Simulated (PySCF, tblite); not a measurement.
# C7H11N: geometry, infrared bands and NMR shifts

What infrared bands and NMR shifts should C7H11N (`C/N=C/[C@@H]1[C@H]2CC[C@@H]12`) show?

Computed with tblite 0.8.0 and PySCF 2.14.0, with density-fitted response routines of our own, on a single molecule in the gas phase. Atoms are numbered from 0 throughout.

## Step 1: The molecule as given

19 atoms, charge 0, multiplicity 1; geometry from: force field or distance geometry start.

Bonds of the start (Å): C0–N1 1.47, N1–C2 1.27, C2–C3 1.48, C3–C4 1.50, C4–C5 1.48, C5–C6 1.55, C6–C7 1.48, C7–C3 1.49, C7–C4 1.50, C0–H8 1.09, C0–H9 1.09, C0–H10 1.09, C2–H11 1.10, C3–H12 1.10, C4–H13 1.09, C5–H14 1.09, C5–H15 1.11, C6–H16 1.09, C6–H17 1.10, C7–H18 1.08.

## Step 2: Relaxing the molecule with GFN2-xTB

Job settings and geometry (Å):

```
{"job": {"kind": "relax", "xc": "GFN2-xTB", "basis": "xTB"}, "charge": 0, "multiplicity": 1}
C      3.508500    -0.385900    -0.486500
N      2.176000    -0.623800     0.077400
C      1.400900     0.379000     0.077900
C      0.040700     0.205200     0.632500
C     -0.974400    -0.629300    -0.090900
C     -2.382400    -0.836900     0.316800
C     -2.548700     0.698400     0.404900
C     -1.133900     0.857300    -0.015500
H      3.631600     0.621200    -0.896100
H      3.679800    -1.100700    -1.287600
H      4.261800    -0.535300     0.280800
H      1.648300     1.375800    -0.320900
H      0.024000     0.131800     1.734500
H     -0.734200    -1.076400    -1.057200
H     -3.018900    -1.310000    -0.425900
H     -2.498500    -1.359400     1.285400
H     -3.291100     1.110500    -0.278900
H     -2.763300     1.062600     1.416000
H     -1.036000     1.425300    -0.927600
```

Launch:

```bash
OMP_NUM_THREADS=1 python probes_run.py task.json out
```

This one command runs all jobs of the session in turn.

Standard output:

```text
step      E/eV     max force
  0    -637.19046    3.321
  1    -637.48982    1.571
  2    -637.60209    1.046
  3    -637.74218    0.877
  4    -637.78893    0.928
  5    -637.83057    0.655
  6    -637.87892    0.563
  7    -637.91777    0.606
  8    -637.94664    0.446
  9    -637.96653    0.368
 10    -637.98168    0.372
 11    -637.99379    0.335
 12    -638.00213    0.265
 13    -638.00667    0.147
 14    -638.00966    0.139
 15    -638.01286    0.147
 16    -638.01665    0.165
 17    -638.02019    0.138
 18    -638.02279    0.134
 19    -638.02483    0.144
 20    -638.02687    0.113
 21    -638.02854    0.100
 22    -638.02951    0.066
 23    -638.03013    0.063
 24    -638.03084    0.079
 25    -638.03186    0.099
 26    -638.03310    0.092
 27    -638.03428    0.084
 28    -638.03531    0.093
 29    -638.03635    0.089
 30    -638.03752    0.111
 31    -638.03874    0.117
 32    -638.03990    0.103
 33    -638.04103    0.097
 34    -638.04230    0.096
 35    -638.04376    0.115
 36    -638.04538    0.125
 37    -638.04713    0.128
 38    -638.04899    0.120
 39    -638.05086    0.100
 40    -638.05251    0.088
 41    -638.05392    0.081
 42    -638.05530    0.094
 43    -638.05675    0.105
 44    -638.05806    0.093
 45    -638.05896    0.068
 46    -638.05955    0.083
 47    -638.06011    0.083
 48    -638.06088    0.086
 49    -638.06189    0.081
 50    -638.06310    0.101
 51    -638.06468    0.119
 52    -638.06694    0.200
 53    -638.07076    0.228
 54    -638.07611    0.413
 55    -638.08909    0.381
 56    -638.09898    0.232
 57    -638.10475    0.600
 58    -638.10104    0.710
 59    -638.11711    0.169
 60    -638.12155    0.229
 61    -638.12895    0.400
 62    -638.13309    0.249
 63    -638.13929    0.261
 64    -638.14381    0.146
 65    -638.14659    0.220
 66    -638.14904    0.104
 67    -638.15155    0.107
 68    -638.15343    0.114
 69    -638.15527    0.103
 70    -638.15688    0.075
 71    -638.15804    0.096
 72    -638.15908    0.086
 73    -638.16020    0.088
 74    -638.16184    0.087
 75    -638.16337    0.110
 76    -638.16575    0.125
 77    -638.16854    0.111
 78    -638.17144    0.300
 79    -638.17428    0.193
 80    -638.17829    0.206
 81    -638.18232    0.306
 82    -638.18682    0.322
 83    -638.19255    0.325
 84    -638.19716    0.266
 85    -638.19788    0.327
 86    -638.20339    0.110
 87    -638.20580    0.076
 88    -638.21052    0.120
 89    -638.21225    0.102
 90    -638.21423    0.091
 91    -638.21519    0.096
 92    -638.21619    0.076
 93    -638.21742    0.075
 94    -638.21825    0.087
 95    -638.21882    0.063
 96    -638.21933    0.053
 97    -638.21980    0.067
 98    -638.22017    0.061
 99    -638.22051    0.039
100    -638.22082    0.036
101    -638.22112    0.038
102    -638.22137    0.042
103    -638.22161    0.042
104    -638.22184    0.031
105    -638.22208    0.037
106    -638.22230    0.040
107    -638.22253    0.043
108    -638.22280    0.048
109    -638.22309    0.035
110    -638.22331    0.035
111    -638.22350    0.028
112    -638.22362    0.024
113    -638.22376    0.023
114    -638.22387    0.024
115    -638.22399    0.021
116    -638.22406    0.017
117    -638.22411    0.013
118    -638.22415    0.013
119    -638.22419    0.017
120    -638.22422    0.019
121    -638.22426    0.017
122    -638.22430    0.013
123    -638.22434    0.014
124    -638.22438    0.015
125    -638.22441    0.016
126    -638.22446    0.016
127    -638.22450    0.015
128    -638.22454    0.013
129    -638.22458    0.015
130    -638.22462    0.013
131    -638.22465    0.011
132    -638.22468    0.013
133    -638.22470    0.012
134    -638.22472    0.010
```

Step by step: (not every step is listed)

| step | energy from step 0 (eV) | largest force (eV/Å) |
| --- | --- | --- |
| 0 | 0.0000 | 3.3215 |
| 1 | -0.2994 | 1.5709 |
| 2 | -0.4116 | 1.0462 |
| 3 | -0.5517 | 0.8769 |
| 4 | -0.5985 | 0.9276 |
| 5 | -0.6401 | 0.6553 |
| 6 | -0.6885 | 0.5627 |
| 7 | -0.7273 | 0.6057 |
| 8 | -0.7562 | 0.4462 |
| 20 | -0.8364 | 0.1134 |
| 32 | -0.8494 | 0.1031 |
| 44 | -0.8676 | 0.0933 |
| 56 | -0.9085 | 0.2321 |
| 68 | -0.9630 | 0.1144 |
| 80 | -0.9878 | 0.2060 |
| 92 | -1.0257 | 0.0765 |
| 104 | -1.0314 | 0.0308 |
| 116 | -1.0336 | 0.0168 |
| 128 | -1.0341 | 0.0133 |
| 129 | -1.0341 | 0.0152 |
| 130 | -1.0342 | 0.0130 |
| 131 | -1.0342 | 0.0112 |
| 132 | -1.0342 | 0.0128 |
| 133 | -1.0342 | 0.0116 |
| 134 | -1.0343 | 0.0099 |

Close pairs (by a distance rule), those that changed most:

| bond | before (Å) | after (Å) | change (Å) |
| --- | --- | --- | --- |
| C4–C5 | 1.480 | 1.523 | +0.042 |
| C0–N1 | 1.466 | 1.428 | -0.039 |
| C6–C7 | 1.484 | 1.522 | +0.038 |
| C3–H12 | 1.105 | 1.083 | -0.022 |
| C3–C7 | 1.492 | 1.511 | +0.019 |
| C2–C3 | 1.479 | 1.462 | -0.017 |
| C5–H15 | 1.107 | 1.090 | -0.017 |
| C4–H13 | 1.091 | 1.078 | -0.014 |

The final coordinates are the input of the step that follows.

## Step 3: Vibrational analysis with GFN2-xTB

Job settings and geometry (Å):

```
{"job": {"kind": "ir", "xc": "GFN2-xTB", "basis": "xTB"}, "charge": 0, "multiplicity": 1}
C      3.589258    -0.143478    -0.158556
N      2.290388    -0.267892     0.421184
C      1.264089     0.014068    -0.248730
C     -0.074906    -0.106117     0.325677
C     -1.201602    -0.514306    -0.594466
C     -2.457724    -0.742551     0.235299
C     -2.364625     0.715215     0.735807
C     -1.113012     0.901128    -0.109982
H      3.577506     0.210889    -1.199843
H      4.078026    -1.117905    -0.114335
H      4.172651     0.547135     0.451966
H      1.311759     0.366300    -1.293505
H     -0.078500    -0.458438     1.349460
H     -1.016862    -0.931439    -1.571045
H     -3.341689    -0.928474    -0.370628
H     -2.378588    -1.516931     0.997693
H     -3.197853     1.333894     0.409802
H     -2.223191     0.844658     1.808358
H     -0.844928     1.803495    -0.634971
```

Standard output:

```text
mode    cm-1     km/mol
  1      80.0      0.13
  2     131.8      1.77
  3     145.0      1.90
  4     204.4     14.35
  5     290.0      1.63
  6     313.3      5.31
  7     374.8      0.12
  8     390.1      2.22
  9     544.1      5.46
 10     746.2      1.51
 11     804.0      5.11
 12     875.9      0.10
 13     892.8      0.62
 14     924.8      0.44
 15     955.2     10.73
 16     957.9      0.16
 17    1022.7      3.80
 18    1028.4      0.07
 19    1031.5      1.08
 20    1037.9     17.85
 21    1060.8     16.05
 22    1085.0      0.22
 23    1098.1      0.95
 24    1099.6     17.70
 25    1128.7     16.42
 26    1163.8      2.25
 27    1172.0      0.04
 28    1196.8     30.67
 29    1219.5      0.97
 30    1225.2      3.50
 31    1254.2      2.43
 32    1260.7      0.73
 33    1336.5     14.43
 34    1393.2      7.40
 35    1427.6     51.47
 36    1462.3      1.88
 37    1467.8      0.00
 38    1477.6      9.31
 39    1485.7      0.16
 40    1745.3    122.51
 41    2787.5    120.50
 42    2868.1    107.13
 43    2980.6     22.93
 44    2984.7     15.49
 45    2996.3     57.34
 46    2997.9     41.41
 47    3013.7     28.02
 48    3023.1     66.25
 49    3053.1     20.30
 50    3082.8     46.91
 51    3092.0     56.19
```

Which atoms move in the most intense modes:

| cm⁻¹ | km/mol | atoms |
| --- | --- | --- |
| 1428 | 51.5 | C3 35 %, C7 20 %, C4 20 % |
| 1745 | 122.5 | C2 53 %, N1 43 % |
| 2788 | 120.5 | H11 93 % |
| 2868 | 107.1 | H8 93 % |
| 2996 | 57.3 | H17 46 %, H15 44 % |
| 3023 | 66.2 | H14 51 %, H16 41 % |
| 3083 | 46.9 | H13 48 %, H18 44 % |
| 3092 | 56.2 | H18 47 %, H13 43 % |

## Step 4: Shielding tensors: PBE0/pcSseg-1

Settings changed since step 3:

```diff
@@ -1,2 +1,2 @@
-{"job": {"kind": "ir", "xc": "GFN2-xTB", "basis": "xTB"}, "charge": 0, "multiplicity": 1}
+{"job": {"kind": "nmr", "xc": "PBE0", "basis": "pcSseg-1"}, "charge": 0, "multiplicity": 1}
 C      3.589258    -0.143478    -0.158556
```

Method: GIAO PBE0/pcSseg-1 NMR shielding, non-relativistic, gas phase.

Standard output:

```text
coarse grid: 15488 points
cycle   1  E = -327.5080979443  dE =  1.297e+00  |g| = 4.038e-01  |ddm| = 3.910e+00
cycle   2  E = -327.4800575344  dE =  2.804e-02  |g| = 5.565e-01  |ddm| = 1.035e+00
cycle   3  E = -327.5508458047  dE = -7.079e-02  |g| = 1.135e-01  |ddm| = 6.061e-01
cycle   4  E = -327.5532670516  dE = -2.421e-03  |g| = 4.521e-02  |ddm| = 1.171e-01
cycle   5  E = -327.5537209584  dE = -4.539e-04  |g| = 8.323e-03  |ddm| = 4.991e-02
cycle   6  E = -327.5537352426  dE = -1.428e-05  |g| = 2.965e-03  |ddm| = 1.140e-02
cycle   7  E = -327.5537374005  dE = -2.158e-06  |g| = 4.923e-04  |ddm| = 3.338e-03
final grid: 148544 points
cycle   8  E = -327.6012852453  dE = -4.987e-05  |g| = 8.801e-03  |ddm| = 4.330e-02
cycle   9  E = -327.6012794830  dE =  5.762e-06  |g| = 1.020e-02  |ddm| = 1.905e-02
cycle  10  E = -327.6013056364  dE = -2.615e-05  |g| = 8.432e-04  |ddm| = 1.001e-02
cycle  11  E = -327.6013057860  dE = -1.497e-07  |g| = 2.775e-04  |ddm| = 9.716e-04
cycle  12  E = -327.6013058002  dE = -1.413e-08  |g| = 1.205e-04  |ddm| = 2.762e-04
cycle  13  E = -327.6013058032  dE = -3.005e-09  |g| = 3.682e-05  |ddm| = 1.354e-04
cycle  14  E = -327.6013058035  dE = -3.067e-10  |g| = 7.956e-06  |ddm| = 4.037e-05
converged SCF energy = -327.6013058035

GIAO shielding tensors (ppm)
atom      isotropic    diamagn.    paramagn.     s11        s22        s33       span
  0 C      135.559     245.424    -109.865    108.073    119.380    179.224     71.151
  1 N      -94.022     325.996    -420.018   -427.559   -109.302    254.796    682.355
  2 C       20.418     253.294    -232.876    -78.111     46.808     92.558    170.669
  3 C      147.633     248.439    -100.806    115.190    119.028    208.681     93.490
  4 C      163.206     250.230     -87.024    134.347    152.220    203.052     68.704
  5 C      162.123     250.750     -88.627    151.817    159.995    174.556     22.739
  6 C      162.138     250.798     -88.660    151.753    160.182    174.479     22.726
  7 C      163.142     250.282     -87.141    134.364    152.126    202.936     68.573
  8 H       28.751      28.673       0.079     26.709     27.290     32.255      5.545
  9 H       27.813      27.303       0.511     24.777     26.371     32.291      7.515
 10 H       27.813      27.306       0.507     24.783     26.375     32.281      7.498
 11 H       24.881      32.929      -8.048     23.071     23.935     27.636      4.565
 12 H       30.007      33.463      -3.456     23.847     30.102     36.072     12.225
 13 H       30.049      33.251      -3.202     24.456     27.382     38.309     13.853
 14 H       29.509      29.622      -0.113     25.934     26.679     35.914      9.980
 15 H       30.163      29.918       0.245     25.875     27.292     37.320     11.445
 16 H       29.519      29.635      -0.117     25.943     26.676     35.937      9.995
 17 H       30.164      29.944       0.220     25.864     27.328     37.302     11.438
 18 H       30.060      33.266      -3.205     24.467     27.405     38.309     13.841
```

It took 27 s on 1 thread of Arm Neoverse V1, shared host; peak memory 0.89 GiB.

The references, computed at this level on geometries of the same kind, shield at (ppm): 1H TMS 31.72, 13C TMS 186.9, 15N NH3 267.7. Their shielding less the atom's gives the shift. The references are single molecules in the gas phase, so shifts against H2O, NH3 or PH3 are not on the usual liquid scales. Atoms listed in one row are averaged.

| atoms | environment | σ (ppm) | δ (ppm) | δ scaled to CDCl3 |
| --- | --- | --- | --- | --- |
| C2 | C=N carbon | 20.4 | 166.5 | 160.6 |
| C0 | methyl carbon bonded to N | 135.6 | 51.4 | 48.2 |
| C3 | three-membered-ring carbon | 147.6 | 39.3 | 36.4 |
| C5, C6 | sp3 CH2 in a ring | 162.1 | 24.8 | 22.3 |
| C4, C7 | three-membered-ring carbon | 163.2 | 23.8 | 21.3 |
| H11 | hydrogen on a C=N carbon | 24.88 | 6.84 | 6.55 |
| H8, H9, H10 | hydrogen on a methyl carbon bonded to N | 28.13 | 3.59 | 3.49 |
| H14, H16 | hydrogen on an sp3 CH2 in a ring | 29.51 | 2.20 | 2.18 |
| H12 | hydrogen on a three-membered-ring carbon | 30.01 | 1.71 | 1.72 |
| H13, H18 | hydrogen on a three-membered-ring carbon | 30.05 | 1.66 | 1.67 |
| H15, H17 | hydrogen on an sp3 CH2 in a ring | 30.16 | 1.55 | 1.57 |
| N1 | imine nitrogen | -94.0 | 361.8 | – |

The scaled column applies a straight-line fit of computed shieldings to shifts measured in CDCl3 (root-mean-square error 0.16 ppm for H, 1.9 ppm for C).

The run also stored atomic charges by several schemes (e):

| atoms | Mulliken | IAO | Hirshfeld | ESP fit |
| --- | --- | --- | --- | --- |
| C0 | -0.10 | -0.30 | -0.08 | -0.10 |
| N1 | -0.43 | -0.28 | -0.16 | -0.53 |
| C2 | 0.17 | 0.03 | 0.04 | 0.51 |
| C3 | -0.19 | -0.15 | -0.05 | -0.43 |
| C4, C7 | -0.18 | -0.14 | -0.04 | -0.03 |
| C5, C6 | -0.13 | -0.26 | -0.07 | -0.14 |

Mayer bond orders: C0–N1 1.00, N1–C2 1.91, C2–C3 1.03, C3–C4 0.88, C4–C5 1.02, C5–C6 1.03, C6–C7 1.02, C7–C3 0.88, C7–C4 0.90.

Ring of atoms C3, C4, C7: NICS(0) -41.7, NICS(1) -7.1, NICS(1)zz -22.0 ppm.

The two faces differ (NICS(1)zz -25.5 and -18.5 ppm).

In rings of three or four atoms NICS is ruled by the nearby σ bonds, so it says little on aromaticity.

Ring of atoms C4, C5, C6, C7: NICS(0) -6.0, NICS(1) -2.7, NICS(1)zz 1.6 ppm.

## Step 5: What came out

```
                                 quantity                                   value
strongest single infrared mode (GFN2-xTB)                   1745 cm⁻¹, 123 km/mol
             zero-point energy (GFN2-xTB)                          102.1 kcal/mol
   13C shifts against TMS (PBE0/pcSseg-1)       166.5, 51.4, 39.3, 24.8, 23.8 ppm
    1H shifts against TMS (PBE0/pcSseg-1)  6.84, 3.59, 2.20, 1.71, 1.66, 1.55 ppm
   15N shifts against NH3 (PBE0/pcSseg-1)                               361.8 ppm
```

**Reading.** Relaxing lowered the energy by 1.034 eV in 134 steps; the bonded pair that moved most is C4–C5, from 1.480 to 1.523 Å. All 51 modes are real, so the xTB geometry is a minimum. The strongest single mode, at 1745 cm⁻¹, moves mainly C2 and N1. GFN2-xTB is a fitted tight-binding method: band positions and strengths are rough. Its intensities can rank the bands wrongly. At PBE0/pcSseg-1: The widest tensor belongs to N1: span 682 ppm, with a paramagnetic part of -420 ppm.
